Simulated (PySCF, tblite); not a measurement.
# C5H11BrOSi: geometry, infrared bands and NMR shifts

What infrared bands and NMR shifts should C5H11BrOSi (`C[C@@H](Br)[SiH2]OC1CC1`) show?

The runs use tblite 0.8.0 and PySCF 2.14.0, with density-fitted response routines of our own; the level of theory stands in each step. All values are computed, except where a source is named. Atoms count from 0, in the outputs and in this text.

**1. The molecule as given**

19 atoms, charge 0, multiplicity 1; geometry from: force field or distance geometry start.

Bonds of the start (Å): C0–C1 1.54, C1–Br2 1.92, C1–Si3 1.84, Si3–O4 1.74, O4–C5 1.40, C5–C6 1.53, C6–C7 1.51, C7–C5 1.47, C0–H8 1.12, C0–H9 1.09, C0–H10 1.10, C1–H11 1.11, Si3–H12 1.47, Si3–H13 1.48, C5–H14 1.11, C6–H15 1.12, C6–H16 1.10, C7–H17 1.10, C7–H18 1.13.

**2. Geometry optimisation with GFN2-xTB**

Job settings and geometry (Å):

```
{"job": {"kind": "relax", "xc": "GFN2-xTB", "basis": "xTB"}, "charge": 0, "multiplicity": 1}
C      3.318800    -0.439000    -0.630300
C      2.271700    -0.136800     0.456300
Br     2.702800     1.605900     1.132900
Si     0.626800    -0.250900    -0.353600
O     -0.710500    -0.076600     0.742100
C     -1.747400     0.295100    -0.115800
C     -3.032200    -0.460700     0.208000
C     -2.938800     1.041600     0.312500
H      3.017800     0.097900    -1.565000
H      4.327400    -0.145600    -0.335800
H      3.223000    -1.509100    -0.866100
H      2.393600    -0.878500     1.276800
H      0.566900    -1.531200    -1.066000
H      0.507600     0.878400    -1.300000
H     -1.450200     0.377300    -1.178400
H     -3.069600    -1.006600     1.190700
H     -3.463200    -0.941100    -0.684800
H     -3.061900     1.516000     1.299600
H     -3.492400     1.573100    -0.515300
```

The run is started by

```sh
$ OMP_NUM_THREADS=1 python probes_run.py task.json out
```

The driver reads the jobs from task.json and runs them one after another.

The program printed:

```text
step      E/eV     max force
  0    -712.31258    3.393
  1    -712.69735    1.790
  2    -712.82720    1.509
  3    -712.88590    0.806
  4    -712.95214    0.569
  5    -712.98826    0.599
  6    -713.04247    0.682
  7    -713.06782    0.376
  8    -713.09136    0.467
  9    -713.11157    0.432
 10    -713.12983    0.444
 11    -713.14322    0.330
 12    -713.15572    0.316
 13    -713.17039    0.360
 14    -713.18681    0.353
 15    -713.20059    0.399
 16    -713.21021    0.338
 17    -713.21847    0.252
 18    -713.22688    0.257
 19    -713.23659    0.273
 20    -713.24802    0.293
 21    -713.26080    0.389
 22    -713.27378    0.368
 23    -713.28516    0.344
 24    -713.29557    0.387
 25    -713.30687    0.342
 26    -713.32034    0.327
 27    -713.33659    0.379
 28    -713.35315    0.392
 29    -713.36648    0.283
 30    -713.37564    0.182
 31    -713.38197    0.198
 32    -713.38718    0.233
 33    -713.39306    0.169
 34    -713.40040    0.160
 35    -713.40520    0.173
 36    -713.41419    0.177
 37    -713.42100    0.159
 38    -713.42646    0.132
 39    -713.43090    0.113
 40    -713.43525    0.130
 41    -713.43830    0.140
 42    -713.44037    0.113
 43    -713.44227    0.100
 44    -713.44418    0.110
 45    -713.44586    0.127
 46    -713.44721    0.117
 47    -713.44847    0.099
 48    -713.44984    0.092
 49    -713.45100    0.074
 50    -713.45167    0.058
 51    -713.45202    0.052
 52    -713.45230    0.041
 53    -713.45262    0.045
 54    -713.45292    0.050
 55    -713.45314    0.032
 56    -713.45331    0.030
 57    -713.45347    0.029
 58    -713.45363    0.037
 59    -713.45378    0.035
 60    -713.45392    0.027
 61    -713.45405    0.026
 62    -713.45418    0.028
 63    -713.45433    0.030
 64    -713.45451    0.032
 65    -713.45473    0.041
 66    -713.45497    0.041
 67    -713.45521    0.041
 68    -713.45542    0.033
 69    -713.45561    0.032
 70    -713.45578    0.032
 71    -713.45593    0.035
 72    -713.45609    0.037
 73    -713.45627    0.029
 74    -713.45645    0.030
 75    -713.45661    0.027
 76    -713.45674    0.025
 77    -713.45685    0.025
 78    -713.45693    0.018
 79    -713.45698    0.014
 80    -713.45701    0.013
 81    -713.45705    0.014
 82    -713.45712    0.020
 83    -713.45720    0.024
 84    -713.45728    0.019
 85    -713.45734    0.019
 86    -713.45738    0.019
 87    -713.45743    0.015
 88    -713.45750    0.021
 89    -713.45757    0.020
 90    -713.45763    0.020
 91    -713.45768    0.019
 92    -713.45776    0.021
 93    -713.45788    0.028
 94    -713.45801    0.031
 95    -713.45812    0.024
 96    -713.45819    0.024
 97    -713.45827    0.021
 98    -713.45836    0.021
 99    -713.45844    0.023
100    -713.45850    0.016
101    -713.45853    0.012
102    -713.45856    0.012
103    -713.45859    0.013
104    -713.45862    0.018
105    -713.45866    0.019
106    -713.45870    0.016
107    -713.45875    0.013
108    -713.45878    0.014
109    -713.45881    0.012
110    -713.45883    0.011
111    -713.45886    0.011
112    -713.45889    0.013
113    -713.45891    0.010
114    -713.45893    0.010
```

Relaxation path: (not every step is listed)

```tsv
step	energy from step 0 (eV)	largest force (eV/Å)
0	0.0000	3.3932
1	-0.3848	1.7901
2	-0.5146	1.5085
3	-0.5733	0.8063
4	-0.6396	0.5688
5	-0.6757	0.5986
6	-0.7299	0.6824
7	-0.7552	0.3761
8	-0.7788	0.4666
18	-0.9143	0.2567
28	-1.0406	0.3917
38	-1.1139	0.1318
48	-1.1373	0.0917
58	-1.1410	0.0372
68	-1.1428	0.0330
78	-1.1444	0.0183
88	-1.1449	0.0208
98	-1.1458	0.0214
108	-1.1462	0.0136
109	-1.1462	0.0123
110	-1.1463	0.0114
111	-1.1463	0.0112
112	-1.1463	0.0128
113	-1.1463	0.0105
114	-1.1463	0.0097
```

Distances of close pairs at the start and the end, largest changes first:

```tsv
bond	before (Å)	after (Å)	change (Å)
Si3–O4	1.738	1.610	-0.128
C1–Si3	1.837	1.902	+0.065
C1–Br2	1.918	1.971	+0.053
C7–H18	1.129	1.078	-0.050
C6–H15	1.125	1.079	-0.046
C0–H8	1.119	1.088	-0.031
C5–C6	1.525	1.497	-0.029
C0–C1	1.539	1.511	-0.028
```

The final coordinates are the input of the step that follows.

**3. Infrared spectrum with GFN2-xTB**

Job settings and geometry (Å):

```
{"job": {"kind": "ir", "xc": "GFN2-xTB", "basis": "xTB"}, "charge": 0, "multiplicity": 1}
C      3.408377    -0.529828    -0.281991
C      2.083950    -0.084170     0.292202
Br     2.244493     1.784841     0.898088
Si     0.666282    -0.140057    -0.974036
O     -0.628242     0.070164    -0.040763
C     -1.957569     0.227991    -0.392979
C     -2.986365    -0.507143     0.407928
C     -2.838781     0.981500     0.551705
H      3.662328     0.058194    -1.161909
H      4.216151    -0.430821     0.442900
H      3.335539    -1.574519    -0.579595
H      1.854151    -0.638286     1.201764
H      0.659448    -1.440088    -1.653785
H      0.845082     0.933535    -1.952639
H     -2.111841     0.341944    -1.459367
H     -2.630980    -1.123191     1.218778
H     -3.850914    -0.899313    -0.104426
H     -2.381377     1.352450     1.455044
H     -3.599535     1.626049     0.140785
```

The program printed:

```text
mode    cm-1     km/mol
  1     -19.5      0.64
  2      36.3      1.11
  3      65.0      0.96
  4      71.8      0.70
  5     139.6      0.85
  6     224.6      1.14
  7     231.6      1.82
  8     260.7      3.17
  9     307.2      4.96
 10     366.3      0.94
 11     392.4      0.92
 12     472.5     11.69
 13     578.4    133.50
 14     612.3      0.19
 15     722.6     30.04
 16     742.4     16.03
 17     771.9    267.29
 18     798.1      4.38
 19     811.5    203.75
 20     850.1      0.42
 21     968.2     74.79
 22     977.7     14.66
 23     991.3     14.24
 24    1045.7     24.23
 25    1048.7     26.83
 26    1064.6      1.05
 27    1082.8     14.94
 28    1089.4      0.36
 29    1108.0      4.75
 30    1148.2      0.10
 31    1175.2     20.35
 32    1193.2    214.88
 33    1259.2     13.75
 34    1272.6      4.01
 35    1357.9     86.99
 36    1416.3      1.28
 37    1419.3      8.98
 38    1470.6     32.36
 39    1494.7      5.99
 40    1502.5      3.27
 41    2231.5    416.70
 42    2283.1    141.94
 43    2973.7     14.06
 44    3008.6     25.41
 45    3018.9     41.39
 46    3020.4     29.12
 47    3030.9     14.80
 48    3093.6     16.08
 49    3097.3     12.24
 50    3108.5      2.81
 51    3125.2     38.01
```

Which atoms move in the most intense modes:

```tsv
cm⁻¹	km/mol	atoms
578	133.5	C1 29 %, H12 23 %, H13 22 %, Si3 13 %
772	267.3	H12 35 %, H13 32 %, Si3 21 %
812	203.8	H13 50 %, H12 43 %
968	74.8	C5 19 %, O4 18 %, C7 15 %, C6 14 %
1193	214.9	O4 35 %, C5 28 %
1358	87.0	C5 37 %, H14 19 %
2232	416.7	H12 78 %, H13 18 %
2283	141.9	H13 79 %, H12 19 %
```

**4. Nuclear shieldings: PBE0/pcSseg-1**

The job, as its differences from that of step 3:

```diff
@@ -1,2 +1,2 @@
-{"job": {"kind": "ir", "xc": "GFN2-xTB", "basis": "xTB"}, "charge": 0, "multiplicity": 1}
+{"job": {"kind": "nmr", "xc": "PBE0", "basis": "pcSseg-1"}, "charge": 0, "multiplicity": 1}
 C      3.408377    -0.529828    -0.281991
```

Level: GIAO PBE0/pcSseg-1 NMR shielding, non-relativistic, gas phase.

The program printed:

```text
coarse grid: 72016 points
cycle   1  E = -3134.8633805356  dE = -2.037e-01  |g| = 9.588e-01  |ddm| = 3.908e+00
cycle   2  E = -3134.7631147220  dE =  1.003e-01  |g| = 1.070e+00  |ddm| = 1.583e+00
cycle   3  E = -3134.9512651772  dE = -1.882e-01  |g| = 2.702e-01  |ddm| = 1.250e+00
cycle   4  E = -3134.9628299166  dE = -1.156e-02  |g| = 6.021e-02  |ddm| = 2.355e-01
cycle   5  E = -3134.9634998456  dE = -6.699e-04  |g| = 1.600e-02  |ddm| = 5.786e-02
cycle   6  E = -3134.9635595240  dE = -5.968e-05  |g| = 2.561e-03  |ddm| = 1.507e-02
cycle   7  E = -3134.9635604382  dE = -9.142e-07  |g| = 1.269e-03  |ddm| = 3.009e-03
final grid: 151344 points
cycle   8  E = -3134.9635286706  dE =  4.814e-07  |g| = 1.902e-03  |ddm| = 2.941e-03
cycle   9  E = -3134.9635273248  dE =  1.346e-06  |g| = 2.967e-03  |ddm| = 4.132e-03
cycle  10  E = -3134.9635296001  dE = -2.275e-06  |g| = 1.452e-04  |ddm| = 2.567e-03
cycle  11  E = -3134.9635296041  dE = -4.025e-09  |g| = 8.172e-06  |ddm| = 1.277e-04
cycle  12  E = -3134.9635296041  dE = -1.728e-11  |g| = 4.536e-06  |ddm| = 1.320e-05
converged SCF energy = -3134.9635296041

GIAO shielding tensors (ppm)
atom      isotropic    diamagn.    paramagn.     s11        s22        s33       span
  0 C      165.445     245.607     -80.162    144.230    162.745    189.359     45.129
  1 C      142.520     251.787    -109.267    110.717    145.845    170.997     60.279
  2 Br    2186.310    3123.706    -937.396   1671.043   1904.452   2983.436   1312.393
  3 Si     365.388     881.857    -516.469    326.423    344.958    424.781     98.358
  4 O      307.451     403.342     -95.891    271.643    290.374    360.336     88.694
  5 C      136.453     235.538     -99.085     88.452    111.733    209.174    120.722
  6 C      178.284     255.210     -76.926    146.170    173.723    214.961     68.791
  7 C      178.611     254.998     -76.387    146.127    174.084    215.624     69.497
  8 H       30.373      28.663       1.710     26.568     28.487     36.063      9.496
  9 H       29.839      27.829       2.011     24.873     28.081     36.563     11.690
 10 H       30.390      28.545       1.845     24.766     27.680     38.724     13.958
 11 H       28.306      33.178      -4.872     23.825     26.351     34.741     10.917
 12 H       26.682      31.209      -4.527     22.643     25.812     31.591      8.948
 13 H       26.918      30.708      -3.791     23.880     26.045     30.828      6.948
 14 H       28.457      28.724      -0.267     21.446     28.373     35.552     14.106
 15 H       31.076      31.734      -0.658     25.828     29.017     38.383     12.555
 16 H       31.247      29.859       1.388     25.579     26.637     41.523     15.944
 17 H       30.893      31.565      -0.672     25.779     28.637     38.264     12.485
 18 H       31.217      29.819       1.398     25.629     26.619     41.404     15.775
```

It took 1.7 min on 1 thread of Arm Neoverse N1, shared host; peak memory 1.1 GiB.

The references, computed at this level on geometries of the same kind, shield at (ppm): 1H TMS 31.72, 13C TMS 186.9, 29Si TMS 349.2, 17O H2O 336.1, 79Br HBr 2622. Their shielding less the atom's gives the shift. The references are single molecules in the gas phase, so shifts against H2O, NH3, PH3, H3PO4 or CFCl3 are not on the usual liquid scales and can be off by tens of ppm. Atoms listed in one row are averaged.

```tsv
atoms	environment	σ (ppm)	δ (ppm)	δ scaled to CDCl3
C5	three-membered-ring carbon	136.5	50.5	47.3
C1	sp3 CH bonded to Br and Si	142.5	44.4	26.6
C0	methyl carbon	165.4	21.5	19.0
C6	three-membered-ring carbon	178.3	8.6	6.5
C7	three-membered-ring carbon	178.6	8.3	6.2
H12	hydrogen on a silicon bonded to C, O	26.68	5.04	–
H13	hydrogen on a silicon bonded to C, O	26.92	4.80	–
H11	hydrogen on an sp3 CH bonded to Br and Si	28.31	3.41	3.32
H14	hydrogen on a three-membered-ring carbon	28.46	3.26	3.18
H8, H9, H10	hydrogen on a methyl carbon	30.20	1.52	1.53
H17	hydrogen on a three-membered-ring carbon	30.89	0.82	0.88
H15	hydrogen on a three-membered-ring carbon	31.08	0.64	0.71
H18	hydrogen on a three-membered-ring carbon	31.22	0.50	0.58
H16	hydrogen on a three-membered-ring carbon	31.25	0.47	0.55
Br2	bromine bonded to C	2186	436	–
Si3	silicon bonded to C, O, 2 H	365.4	-16.2	–
O4	oxygen bonded to C, Si	307.5	28.6	–
```

The scaled column applies a straight-line fit of computed shieldings to shifts measured in CDCl3, with any fitted terms for Cl, Br or S neighbours (root-mean-square error 0.16 ppm for H, 1.9 ppm for C).

Charges from the same density, by scheme (e):

```tsv
atoms	Mulliken	IAO	Hirshfeld	ESP fit
C0	-0.22	-0.42	-0.13	-0.40
C1	-0.52	-0.41	-0.09	-0.20
Br2	-0.16	-0.08	-0.05	-0.13
Si3	0.89	1.02	0.38	0.58
O4	-0.60	-0.63	-0.21	-0.40
C5	0.07	0.07	0.04	0.08
C6	-0.22	-0.31	-0.10	-0.29
C7	-0.21	-0.31	-0.10	-0.33
```

Mayer bond orders: C0–C1 1.01, C1–Br2 0.99, C1–Si3 0.81, Si3–O4 0.99, O4–C5 0.91, C5–C6 0.96, C6–C7 0.97, C7–C5 0.96.

Ring of atoms C5, C6, C7: NICS(0) -40.0, NICS(1) -8.2, NICS(1)zz -20.2 ppm (means of both faces; NICS(1) differs between them: -9.6 and -6.8).

The two faces differ (NICS(1)zz -16.2 and -24.2 ppm).

In rings of three or four atoms NICS is ruled by the nearby σ bonds, so it says little on aromaticity.

The fields below are evaluated on a grid from the run's orbitals.

Frontier orbitals at PBE0/pcSseg-1, with the share of their density that lies nearest to each atom:

```tsv
orbital	energy (eV)	lies on
HOMO	-7.36	O4 33 %; C5 18 %; C6, C7 about 11 % each
LUMO	-0.15	Br2 37 %; C1 26 %; H11, H12 about 7 % each
```

ELF in a plane through or near 6 of the atoms.

Ten even steps from '0' (0.00) to '9' (1.00):
```
0000000000000000000000000000
0000000000100000000000000000
0000000255553000000000000000
0000002578876200000000000000
0000003688887400049950000000
0000001587687300099982000000
0000100156653000079983000000
0002882037730034028964100000
0003997462351278315236200000
0001574294694574746675100000
0000142166960484814642000000
0000036621413165457546410000
0000014500364321155248820000
0000002200799920021016610000
0000000001999960000000000000
0000000002999960000000000000
0000000000388510000000000000
0000000000011000000000000000
0000000000000000000000000000
0000000000000000000000000000
```
The map spans 13.6 Å across and 9.5 Å up, centred on the molecule. Atoms in the plane (x, y in Å): C0 (-3.4, 0.0), C1 (-2.0, 0.5), O4 (0.6, 0.0), C7 (3.0, 0.8), H12 (-0.9, -2.0), H17 (2.6, 1.7).

On the surface of density 0.002 e/bohr³ the electrostatic potential runs from -1.11 V near O4 to 1.23 V near H14.

**5. Summary of results**

```
                                                              quantity                                                     value
                             strongest single infrared mode (GFN2-xTB)                                     2232 cm⁻¹, 417 km/mol
                                          zero-point energy (GFN2-xTB)                                             92.3 kcal/mol
                                13C shifts against TMS (PBE0/pcSseg-1)                            50.5, 44.4, 21.5, 8.6, 8.3 ppm
1H shifts against TMS (PBE0/pcSseg-1, means over atoms taken as alike)  5.04, 4.80, 3.41, 3.26, 1.52, 0.82, 0.64, 0.50, 0.47 ppm
                               79Br shifts against HBr (PBE0/pcSseg-1)                                                   436 ppm
                               29Si shifts against TMS (PBE0/pcSseg-1)                                                 -16.2 ppm
                                17O shifts against H2O (PBE0/pcSseg-1)                                                  28.6 ppm
                                 surface potential, least and greatest                                        -1.11 V and 1.23 V
```

**Reading.** Relaxing lowered the energy by 1.146 eV in 114 steps; the close pair that moved most is Si3–O4, from 1.738 to 1.610 Å. The lowest mode is slightly imaginary (20i cm⁻¹), a soft motion within the noise of the Hessian, so the minimum is not strictly shown. The strongest single mode, at 2232 cm⁻¹, moves mainly H12. GFN2-xTB is a fitted tight-binding method: band positions and strengths are rough. Its intensities can rank the bands wrongly. C1 stands next to heavy halogen, whose spin-orbit shielding this run leaves out, so the computed shift lies too far downfield, most of all for carbon beside Br or I. At PBE0/pcSseg-1: The widest tensor belongs to Br2: span 1312 ppm, with a paramagnetic part of -937 ppm. Spin-orbit coupling is left out, which matters for shieldings and couplings at and beside the heavy atoms.
